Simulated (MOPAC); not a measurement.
**CH8AsNSi (SMILES N[SiH2]C[AsH2]), step by step**

We compute a structure relaxation (singlet CH8AsNSi, PM6), then a single-point energy (quartet As, PM6), then the energy (triplet C, PM6), then the energy (doublet H, PM6), then a single-point energy (quartet N, PM6), then the energy (triplet Si, PM6) of CH8AsNSi and its partners. 

The calculation is run with MOPAC 23.2.5.

7 further runs of the same task are left out: 3 that didn't finish, 4 set aside as unsound or not needed.

## (1) The molecule

CH8AsNSi has 12 atoms, charge 0, and is taken as a singlet. SMILES: `N[SiH2]C[AsH2]`. The shape comes from GFN2-xTB, which is rough for such elements, and wasn't checked as a minimum. This is one conformer, not always the lowest. The run starts from this shape.

Bond lengths: N1–Si2 1.725 Å, Si2–C3 1.897 Å, C3–As4 1.972 Å, N1–H5 1.008 Å, N1–H6 1.006 Å, Si2–H7 1.477 Å, Si2–H8 1.466 Å, C3–H9 1.094 Å, C3–H10 1.093 Å, As4–H11 1.505 Å, As4–H12 1.503 Å. Some angles: N1–Si2–C3 105.6°, Si2–C3–As4 114.3°, N1–Si2–H7 115.8°, N1–Si2–H8 104.9°, C3–Si2–H7 108.6°, C3–Si2–H8 112.0°, Si2–N1–H5 119.3°, Si2–N1–H6 118.2°, Si2–C3–H9 111.0°, Si2–C3–H10 110.4°.

## (2) A geometry optimisation at PM6 (run 1)

Input file input.mop:

```
PM6 CYCLES=200 DISP GNORM=0.1 AUX(PRECISION=6) T=10M THREADS=1
CH8AsNSi, PM6

N -0.983870 1 1.902370 1 0.275490 1
Si -0.790480 1 0.219730 1 -0.050970 1
C 1.075920 1 -0.106910 1 0.043480 1
As 1.569070 1 -2.015260 1 -0.028090 1
H -0.395000 1 2.567950 1 -0.199240 1
H -1.918530 1 2.268770 1 0.344420 1
H -1.284360 1 -0.241930 1 -1.363780 1
H -1.523010 1 -0.458960 1 1.022470 1
H 1.603950 1 0.392800 1 -0.773960 1
H 1.489000 1 0.303390 1 0.968260 1
H 0.650130 1 -2.357220 1 -1.169520 1
H 0.507180 1 -2.474730 1 0.931440 1
```

Started as:

```sh
$ mopac input.mop
```

input.out:

```text
MOPAC v23.2.5
PM6 CALCULATION RESULTS

 *  PM6        - The PM6 Hamiltonian to be used
 *  THREADS=1  - MULTI-THREADING NOT USED
 *  CYCLES=    - DO A MAXIMUM OF 200 STEPS
 *  GNORM      - EXIT WHEN GRADIENT NORM DROPS BELOW 0.100
 *  AUX        - OUTPUT AUXILIARY INFORMATION
 *  DISP       - PRINT DISPERSION AND HYDROGEN BOND ENERGIES
PM6 CYCLES=200 DISP GNORM=0.1 AUX(PRECISION=6) T=10M THREADS=1
 CH8AsNSi, PM6

   ATOM   CHEMICAL          X               Y               Z
  NUMBER   SYMBOL      (ANGSTROMS)     (ANGSTROMS)     (ANGSTROMS)

     1       N         -0.98387000  *   1.90237000  *   0.27549000  *
     2      Si         -0.79048000  *   0.21973000  *  -0.05097000  *
     3       C          1.07592000  *  -0.10691000  *   0.04348000  *
     4      As          1.56907000  *  -2.01526000  *  -0.02809000  *
     5       H         -0.39500000  *   2.56795000  *  -0.19924000  *
     6       H         -1.91853000  *   2.26877000  *   0.34442000  *
     7       H         -1.28436000  *  -0.24193000  *  -1.36378000  *
     8       H         -1.52301000  *  -0.45896000  *   1.02247000  *
     9       H          1.60395000  *   0.39280000  *  -0.77396000  *
    10       H          1.48900000  *   0.30339000  *   0.96826000  *
    11       H          0.65013000  *  -2.35722000  *  -1.16952000  *
    12       H          0.50718000  *  -2.47473000  *   0.93144000  *

          CARTESIAN COORDINATES

    NO.       ATOM           X           Y           Z

     1         N         -0.9839      1.9024      0.2755
     2        Si         -0.7905      0.2197     -0.0510
     3         C          1.0759     -0.1069      0.0435
     4        As          1.5691     -2.0153     -0.0281
     5         H         -0.3950      2.5680     -0.1992
     6         H         -1.9185      2.2688      0.3444
     7         H         -1.2844     -0.2419     -1.3638
     8         H         -1.5230     -0.4590      1.0225
     9         H          1.6040      0.3928     -0.7740
    10         H          1.4890      0.3034      0.9683
    11         H          0.6501     -2.3572     -1.1695
    12         H          0.5072     -2.4747      0.9314

           Empirical Formula: C H8 N Si As  =    12 atoms

      MOLECULAR POINT GROUP   :   C1

      RHF CALCULATION, NO. OF DOUBLY OCCUPIED LEVELS = 13

          Geometry optimization using EF

          DIAGONAL MATRIX USED AS START HESSIAN

 CYCLE:     1 TIME:   0.008 TIME LEFT: 10.00M  GRAD.:    66.353 HEAT: -8.626099
 CYCLE:     2 TIME:   0.008 TIME LEFT: 10.00M  GRAD.:    76.938 HEAT: -11.45231
 CYCLE:     3 TIME:   0.008 TIME LEFT: 10.00M  GRAD.:    70.888 HEAT: -12.79081
 CYCLE:     4 TIME:   0.008 TIME LEFT: 10.00M  GRAD.:    63.046 HEAT: -13.41420
 CYCLE:     5 TIME:   0.008 TIME LEFT: 10.00M  GRAD.:    60.190 HEAT: -13.48965
 CYCLE:     6 TIME:   0.008 TIME LEFT: 10.00M  GRAD.:    31.351 HEAT: -14.81627
 CYCLE:     7 TIME:   0.000 TIME LEFT: 10.00M  GRAD.:    29.667 HEAT: -14.95369
 CYCLE:     8 TIME:   0.008 TIME LEFT: 10.00M  GRAD.:     8.958 HEAT: -15.36349
 CYCLE:     9 TIME:   0.008 TIME LEFT: 10.00M  GRAD.:     7.851 HEAT: -15.44379
 CYCLE:    10 TIME:   0.008 TIME LEFT: 10.00M  GRAD.:     6.378 HEAT: -15.55567
[... 93 lines of further cycles ...]
 CYCLE:   104 TIME:   0.008 TIME LEFT:  9.99M  GRAD.:     0.457 HEAT: -16.59113
 CYCLE:   105 TIME:   0.008 TIME LEFT:  9.99M  GRAD.:     0.398 HEAT: -16.59158
 CYCLE:   106 TIME:   0.008 TIME LEFT:  9.99M  GRAD.:     0.310 HEAT: -16.59193
 CYCLE:   107 TIME:   0.008 TIME LEFT:  9.99M  GRAD.:     0.194 HEAT: -16.59203
 CYCLE:   108 TIME:   0.000 TIME LEFT:  9.99M  GRAD.:     0.167 HEAT: -16.59208
 CYCLE:   109 TIME:   0.008 TIME LEFT:  9.99M  GRAD.:     0.180 HEAT: -16.59215
 CYCLE:   110 TIME:   0.008 TIME LEFT:  9.99M  GRAD.:     0.182 HEAT: -16.59226
 CYCLE:   111 TIME:   0.008 TIME LEFT:  9.99M  GRAD.:     0.145 HEAT: -16.59234
 CYCLE:   112 TIME:   0.008 TIME LEFT:  9.99M  GRAD.:     1.829 HEAT: -16.58461
 CYCLE:   113 TIME:   0.000 TIME LEFT:  9.99M  GRAD.:     0.094 HEAT: -16.59243

     GRADIENT =  0.09390 IS LESS THAN CUTOFF =  0.10000

 -------------------------------------------------------------------------------
 PM6 CYCLES=200 DISP GNORM=0.1 AUX(PRECISION=6) T=10M THREADS=1
 CH8AsNSi, PM6

     GEOMETRY OPTIMISED USING EIGENVECTOR FOLLOWING (EF).
     SCF FIELD WAS ACHIEVED

                              PM6 CALCULATION

          FINAL HEAT OF FORMATION =        -16.59242 KCAL/MOL =     -69.42270 KJ/MOL

          TOTAL ENERGY            =     -14076.75847 KCAL/MOL = ELECTRONIC ENERGY + CORE-CORE REPULSION
          ENERGY OF ATOMS         =      14060.16604 KCAL/MOL
                              SUM =        -16.59242 KCAL/MOL
          DISPERSION ENERGY       =          0.00000 KCAL/MOL
                              SUM =        -16.59242 KCAL/MOL = FINAL HEAT OF FORMATION

          TOTAL ENERGY            =       -610.42602 EV
          ELECTRONIC ENERGY       =      -2065.69947 EV
          CORE-CORE REPULSION     =       1455.27345 EV
          COSMO AREA              =        135.37 SQUARE ANGSTROMS
          COSMO VOLUME            =        127.98 CUBIC ANGSTROMS

          GRADIENT NORM           =          0.09390          =       0.02711 PER ATOM
          IONIZATION POTENTIAL    =          8.819788 EV
          HOMO LUMO ENERGIES (EV) =         -8.820  0.962
          NO. OF FILLED LEVELS    =         13
          MOLECULAR WEIGHT        =        137.0880         POINT GROUP:  C1

          MOLECULAR DIMENSIONS (Angstroms)

            Atom       Atom       Distance
            H    12    H     5     5.85455
            H     9    H     8     3.65626
            H    11    H     6     3.14025

          SCF CALCULATIONS        =        121

          WALL-CLOCK TIME         =      0.805 SECONDS
          COMPUTATION TIME        =      0.644 SECONDS

   ATOM   CHEMICAL          X               Y               Z
  NUMBER   SYMBOL      (ANGSTROMS)     (ANGSTROMS)     (ANGSTROMS)

     1       N         -1.13514276  *   1.86163159  *   0.12501584  *
     2      Si         -0.61751839  *   0.23414390  *  -0.12511726  *
     3       C          1.16706778  *  -0.09285193  *   0.19839900  *
     4      As          1.44264955  *  -2.01587405  *  -0.11159592  *
     5       H         -1.08775210  *   2.59747664  *  -0.56192036  *
     6       H         -1.44775847  *   2.24440571  *   1.00313085  *
     7       H         -0.92782230  *  -0.06182059  *  -1.52949212  *
     8       H         -1.44884590  *  -0.57968536  *   0.77056260  *
     9       H          1.81503635  *   0.51200066  *  -0.47225390  *
    10       H          1.46427664  *   0.22396126  *   1.21884731  *
    11       H          0.12566399  *  -2.37060094  *  -0.79360138  *
    12       H          1.06277569  *  -2.53312347  *   1.26234241  *

                             CARTESIAN COORDINATES

   1    N       -1.135142761     1.861631588     0.125015842
   2   Si       -0.617518388     0.234143899    -0.125117256
   3    C        1.167067776    -0.092851930     0.198398997
   4   As        1.442649550    -2.015874046    -0.111595924
   5    H       -1.087752099     2.597476637    -0.561920356
   6    H       -1.447758472     2.244405711     1.003130854
   7    H       -0.927822301    -0.061820586    -1.529492118
   8    H       -1.448845901    -0.579685356     0.770562604
   9    H        1.815036352     0.512000665    -0.472253901
  10    H        1.464276640     0.223961256     1.218847313
  11    H        0.125663995    -2.370600935    -0.793601382
  12    H        1.062775687    -2.533123467     1.262342408

           Empirical Formula: C H8 N Si As  =    12 atoms

      MOLECULAR POINT GROUP   :   C1

                  EIGENVALUES
 -30.21292 -23.92829 -17.60399 -16.79532 -16.54585 -14.19236 -13.12709 -11.74679
 -11.53404 -10.86860 -10.56036  -9.77992  -8.81979   0.96169   1.37793   1.87271
   2.03394   2.36174   2.65089   3.20490   3.66308   3.72596   4.42837   5.19253
   5.26968   6.13411   6.53300   7.11288   7.26134  53.14610  53.28423  53.71957
  53.81388  54.17863

              NET ATOMIC CHARGES AND DIPOLE CONTRIBUTIONS

  ATOM NO.   TYPE          CHARGE      No. of ELECS.   s-Pop       p-Pop       d-Pop
    1          N          -0.610596        5.6106     1.47873     4.13186
    2         Si           0.248860        3.7511     1.13546     1.67255     0.94313
    3          C          -0.805959        4.8060     1.08393     3.72203
    4         As           0.297737        4.7023     1.71521     2.97541     0.01165
    5          H           0.237185        0.7628     0.76282
    6          H           0.236951        0.7630     0.76305
    7          H           0.009482        0.9905     0.99052
    8          H           0.008895        0.9911     0.99111
    9          H           0.201033        0.7990     0.79897
   10          H           0.198661        0.8013     0.80134
   11          H          -0.003585        1.0036     1.00359
   12          H          -0.018662        1.0187     1.01866
 DIPOLE           X         Y         Z       TOTAL
 POINT-CHG.     0.198    -1.241    -0.372     1.311
 HYBRID        -0.082     1.790     1.063     2.084
 SUM            0.115     0.549     0.692     0.890

          ATOMIC ORBITAL ELECTRON POPULATIONS

     Atom    s        px        py        pz      x^2-y^2     xz        z^2       yz        xy
    1  N   1.47873   1.66895   1.26155   1.20136
    2 Si   1.13546   0.56183   0.42427   0.68645   0.23191   0.12753   0.20595   0.13678   0.24096
    3  C   1.08393   1.32178   1.20156   1.19869
    4 As   1.71521   1.16774   0.77770   1.02997   0.00346   0.00196   0.00241   0.00215   0.00167
    5  H   0.76282
    6  H   0.76305
    7  H   0.99052
    8  H   0.99111
    9  H   0.79897
   10  H   0.80134
   11  H   1.00359
   12  H   1.01866

 *                    *
 * JOB ENDED NORMALLY *
 *                    *

 TOTAL JOB TIME:             0.80 SECONDS

 == MOPAC DONE ==
```

Wall time 0.83 s (1 thread of Arm Neoverse N1, shared host).

Steps, from the record of the run:

```csv
step,energy from the first frame kept (eV),largest force (eV/Å)
0,0.0000,2.0352
5,-0.2684,0.6099
10,-0.3034,0.0945
15,-0.3065,0.0849
20,-0.3123,0.0746
25,-0.3151,0.0272
30,-0.3164,0.0547
35,-0.3207,0.0972
40,-0.3241,0.0655
45,-0.3271,0.0522
50,-0.3292,0.0896
55,-0.3309,0.0446
60,-0.3335,0.0916
65,-0.3348,0.0186
70,-0.3352,0.0114
75,-0.3354,0.0156
80,-0.3365,0.0298
85,-0.3413,0.0567
90,-0.3438,0.0268
95,-0.3445,0.0352
100,-0.3453,0.0146
105,-0.3454,0.0073
110,-0.3454,0.0034
112,-0.3455,0.0027
```

After the run. Bond lengths: N1–Si2 1.726 Å, Si2–C3 1.843 Å, C3–As4 1.967 Å, N1–H5 1.008 Å, N1–H6 1.008 Å, Si2–H7 1.468 Å, Si2–H8 1.468 Å, C3–H9 1.112 Å, C3–H10 1.109 Å, As4–H11 1.525 Å, As4–H12 1.516 Å. Some angles: N1–Si2–C3 115.6°, Si2–C3–As4 106.3°, N1–Si2–H7 105.4°, N1–Si2–H8 105.3°, C3–Si2–H7 109.7°, C3–Si2–H8 110.1°, Si2–N1–H5 125.1°, Si2–N1–H6 125.3°, Si2–C3–H9 111.2°, Si2–C3–H10 111.7°.

## (3) The As atom: the energy at PM6 (run 2)

Input file run.mop:

```
UHF DISP 1SCF QUARTET PM6 AUX(PRECISION=9) THREADS=1
As energy

As 0.000000 1 0.000000 1 0.000000 1
```

Run the same way, it converges to -4.51754 Eh (log not shown).

## (4) The C atom: a single-point energy at PM6 (run 3)

Input file c.mop:

```
PM6 TRIPLET DISP UHF 1SCF AUX(PRECISION=6) THREADS=1
C charge 0

C      0.000000 +1     0.000000 +1     0.000000 +1
```

Started as:

```sh
$ mopac c.mop
```

c.out, shortened:

```text
MOPAC v23.2.5
PM6 CALCULATION RESULTS
[...]
           Empirical Formula: C  =     1 atoms
      MOLECULAR POINT GROUP   :   R3
[...]
     SCF FIELD WAS ACHIEVED
[...]
                              SUM =        170.89000 KCAL/MOL = FINAL HEAT OF FORMATION
          TOTAL ENERGY            =       -115.20158 EV
          ELECTRONIC ENERGY       =       -115.20158 EV
          CORE-CORE REPULSION     =          0.00000 EV
          COSMO AREA              =         50.27 SQUARE ANGSTROMS
          COSMO VOLUME            =         33.51 CUBIC ANGSTROMS
          IONIZATION POTENTIAL    =          8.758819 EV
          ALPHA SOMO LUMO (EV)    =         -8.759  0.081
          BETA  SOMO LUMO (EV)    =        -14.698  1.373
          NO. OF ALPHA ELECTRONS  =          3
          NO. OF BETA  ELECTRONS  =          1
          MOLECULAR WEIGHT        =         12.0110         POINT GROUP:  R3
[...]
                             CARTESIAN COORDINATES
   1    C        0.000000000     0.000000000     0.000000000
           Empirical Formula: C  =     1 atoms
      MOLECULAR POINT GROUP   :   R3
          ALPHA EIGENVALUES
 -16.13251  -8.75882  -8.75882   0.08134
[...]
              NET ATOMIC CHARGES AND DIPOLE CONTRIBUTIONS
  ATOM NO.   TYPE          CHARGE      No. of ELECS.   s-Pop       p-Pop
    1          C           0.000000        4.0000     2.00000     2.00000
 DIPOLE           X         Y         Z       TOTAL
 POINT-CHG.     0.000     0.000     0.000     0.000
 HYBRID        -0.000     0.000     0.000     0.000
 SUM           -0.000     0.000     0.000     0.000
[...]
                    (S**2)  =    2.000000
[...]
 * JOB ENDED NORMALLY *
[...]
```

It took 0.04 s on 1 thread of Arm Neoverse N1, shared host.

## (5) The H atom: a single-point energy at PM6 (run 4)

Input file calc.mop:

```
DISP DOUBLET 1SCF PM6 AUX(PRECISION=6) T=10M THREADS=1
H

H      0.000000 1     0.000000 1     0.000000 1
```

Started as:

```sh
$ mopac calc.mop
```

calc.out, shortened:

```text
MOPAC v23.2.5
PM6 CALCULATION RESULTS
[...]
           Empirical Formula: H  =     1 atoms
      MOLECULAR POINT GROUP   :   R3
[...]
     SCF FIELD WAS ACHIEVED
[...]
                              SUM =         52.10200 KCAL/MOL = FINAL HEAT OF FORMATION
          TOTAL ENERGY            =        -11.24696 EV
          ELECTRONIC ENERGY       =        -11.24696 EV
          CORE-CORE REPULSION     =          0.00000 EV
          COSMO AREA              =         21.24 SQUARE ANGSTROMS
          COSMO VOLUME            =          9.20 CUBIC ANGSTROMS
          IONIZATION POTENTIAL    =         11.246958 EV
          ALPHA SOMO LUMO (EV)    =        -11.247
          NO. OF ALPHA ELECTRONS  =          1
          NO. OF BETA  ELECTRONS  =          0
          MOLECULAR WEIGHT        =          1.0079         POINT GROUP:  R3
          SCF CALCULATIONS        =          1
[...]
                             CARTESIAN COORDINATES
   1    H        0.000000000     0.000000000     0.000000000
           Empirical Formula: H  =     1 atoms
      MOLECULAR POINT GROUP   :   R3
          ALPHA EIGENVALUES
 -11.24696
[...]
              NET ATOMIC CHARGES AND DIPOLE CONTRIBUTIONS
  ATOM NO.   TYPE          CHARGE      No. of ELECS.   s-Pop
    1          H           0.000000        1.0000     1.00000
 DIPOLE           X         Y         Z       TOTAL
 POINT-CHG.     0.000     0.000     0.000     0.000
 HYBRID         0.000     0.000     0.000     0.000
 SUM            0.000     0.000     0.000     0.000
[...]
                    (S**2)  =    0.750000
[...]
 * JOB ENDED NORMALLY *
[...]
```

Run time: 0.04 s. Hardware: 1 thread of Arm Neoverse N1, shared host.

## (6) The N atom: a single-point energy at PM6 (run 5)

Input file run.mop:

```
1SCF QUARTET UHF DISP PM6 AUX(PRECISION=6) THREADS=1
N

N 0.000000 1 0.000000 1 0.000000 1
```

Run the same way, it converges to -6.42935 Eh (log not shown).

## (7) The Si atom: the energy at PM6 (run 6)

Input file si.mop:

```
1SCF TRIPLET DISP CHARGE=0 UHF PM6 AUX(PRECISION=9) THREADS=1
PM6 energy

Si 0.000000 1 0.000000 1 0.000000 1
```

Run the same way, it converges to -2.51471 Eh (log not shown).

## (8) What came out

```
                           quantity           value
run 1, PM6: total energy at the end    -22.43274 Eh
          run 1, PM6: dipole moment          0.89 D
            run 1, PM6: HOMO energy        -8.82 eV
            run 1, PM6: LUMO energy         0.96 eV
          run 1, PM6: HOMO–LUMO gap         9.78 eV
      run 1, PM6: heat of formation  -16.6 kcal/mol
              As atom: total energy     -4.51754 Eh
             As atom: dipole moment          0.00 D
As atom: HOMO energy (over α and β)        -9.48 eV
As atom: LUMO energy (over α and β)         0.43 eV
         As atom: heat of formation   72.3 kcal/mol
                      As atom: ⟨S²⟩           3.750
               C atom: total energy     -4.23358 Eh
              C atom: dipole moment          0.00 D
 C atom: HOMO energy (over α and β)        -8.76 eV
 C atom: LUMO energy (over α and β)         0.08 eV
          C atom: heat of formation  170.9 kcal/mol
                       C atom: ⟨S²⟩           2.000
               H atom: total energy     -0.41332 Eh
 H atom: HOMO energy (over α and β)       -11.25 eV
          H atom: heat of formation   52.1 kcal/mol
                       H atom: ⟨S²⟩           0.750
               N atom: total energy     -6.42935 Eh
              N atom: dipole moment          0.00 D
 N atom: HOMO energy (over α and β)       -14.33 eV
          N atom: heat of formation  113.0 kcal/mol
```

**Reading.** The optimisation (run 1, PM6) took 112 steps and changed the energy by -0.345 eV.
